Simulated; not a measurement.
# C2H7AlO: the cost of one run

Method: PBE0-D4/def2-TZVP structures, single points in def2-TZVPP, no counterpoise correction; program: unnamed code, Gaussian basis.

Levels: SPW92, PBE-D4, BLYP-D4, r2SCAN-D4, B97M-V, PBE0-D4, B3LYP-D4, r2SCAN0-D4, BHLYP-D4, CAM-B3LYP-D4, wB97X-V, wB97M-V, B2PLYP, PBE-QIDH, RPA on PBE, Hartree-Fock, MP2, CCSD, CCSD(T).

Correlated methods freeze the cores. B3LYP uses VWN-RPA correlation. B2PLYP carries no dispersion term here.

94 further runs of the same task are left out: 94 set aside as unsound or not needed.

### 1 The system as given

The complex: 15 atoms, charge 0, spin multiplicity 1.

Atoms are counted from 1 here; the program's logs count them from 0.

Bond lengths: Al1–C2 1.972 Å, Al1–C3 1.972 Å, Al1–O4 1.746 Å, Al1–N6 2.052 Å, C2–H7 1.096 Å, C2–H8 1.096 Å, C2–H9 1.096 Å, C3–H10 1.096 Å, C3–H11 1.096 Å, C3–H12 1.096 Å, O4–H13 0.954 Å, H5–N6 1.013 Å, N6–H14 1.017 Å, N6–H15 1.013 Å. Angles: C2–Al1–C3 118.1°, C2–Al1–O4 117.3°, C2–Al1–N6 104.0°, C3–Al1–O4 117.3°, C3–Al1–N6 104.0°, O4–Al1–N6 88.9°, Al1–C2–H7 112.7°, Al1–C2–H8 111.3°, Al1–C2–H9 112.4°, H7–C2–H8 106.3°, H7–C2–H9 107.5°, H8–C2–H9 106.1°, Al1–C3–H10 112.4°, Al1–C3–H11 111.3°, Al1–C3–H12 112.7°, H10–C3–H11 106.1°, H10–C3–H12 107.5°, H11–C3–H12 106.3° and more.

Geometry (Å):

```
atom    x (Å)    y (Å)    z (Å)
 Al1  -0.0397   0.3743  -0.0694
  C2   1.6794   0.4303   0.8954
  C3  -0.0388  -0.2766  -1.9309
  O4  -1.2368   1.5703   0.3592
  H5  -0.6591  -1.4402   1.7443
  N6  -1.1349  -1.0310   0.9487
  H7   1.5581   0.6347   1.9652
  H8   2.3310   1.2191   0.5031
  H9   2.2433  -0.5051   0.8005
 H10   0.5140  -1.2165  -2.0453
 H11   0.4415   0.4422  -2.6044
 H12  -1.0491  -0.4388  -2.3232
 H13  -1.1958   2.4871   0.1002
 H14  -1.9140  -0.4706   1.2865
 H15  -1.4991  -1.7791   0.3701
```

Its parts: C2H7AlO holds atoms 1, 2, 3, 4, 7, 8, 9, 10, 11, 12, 13; NH3 holds atoms 5, 6, 14, 15. Each part counts its atoms afresh in its own runs.

### 2 Relaxing C2H7AlO alone

relax-a/in.yaml reads:

```yaml
crystal:
  periodic: [false, false, false]
  atoms:
    - {symbol: Al, position_ang: [-0.039675, 0.374341, -0.069380]}
    - {symbol: C, position_ang: [1.679360, 0.430299, 0.895422]}
    - {symbol: C, position_ang: [-0.038754, -0.276616, -1.930927]}
    - {symbol: O, position_ang: [-1.236820, 1.570302, 0.359189]}
    - {symbol: H, position_ang: [1.558114, 0.634665, 1.965229]}
    - {symbol: H, position_ang: [2.331050, 1.219148, 0.503081]}
    - {symbol: H, position_ang: [2.243254, -0.505141, 0.800454]}
    - {symbol: H, position_ang: [0.513990, -1.216540, -2.045280]}
    - {symbol: H, position_ang: [0.441459, 0.442199, -2.604400]}
    - {symbol: H, position_ang: [-1.049062, -0.438802, -2.323250]}
    - {symbol: H, position_ang: [-1.195814, 2.487091, 0.100158]}
basis:
  gaussian: {orbitals: def2-TZVP}
hamiltonian: {xc: pbe0, dispersion: d4}
relax: {f_tol: 0.005, max_steps: 200}
```

Command:

```sh
> dft run in.yaml --threads 8 --pin off --events-out ev --progress --plain --max-ram 19148MiB
```

**Question.** How long does this run take on 8 threads of Oxide Virtual Turin-like, shared host?

About 91 s.
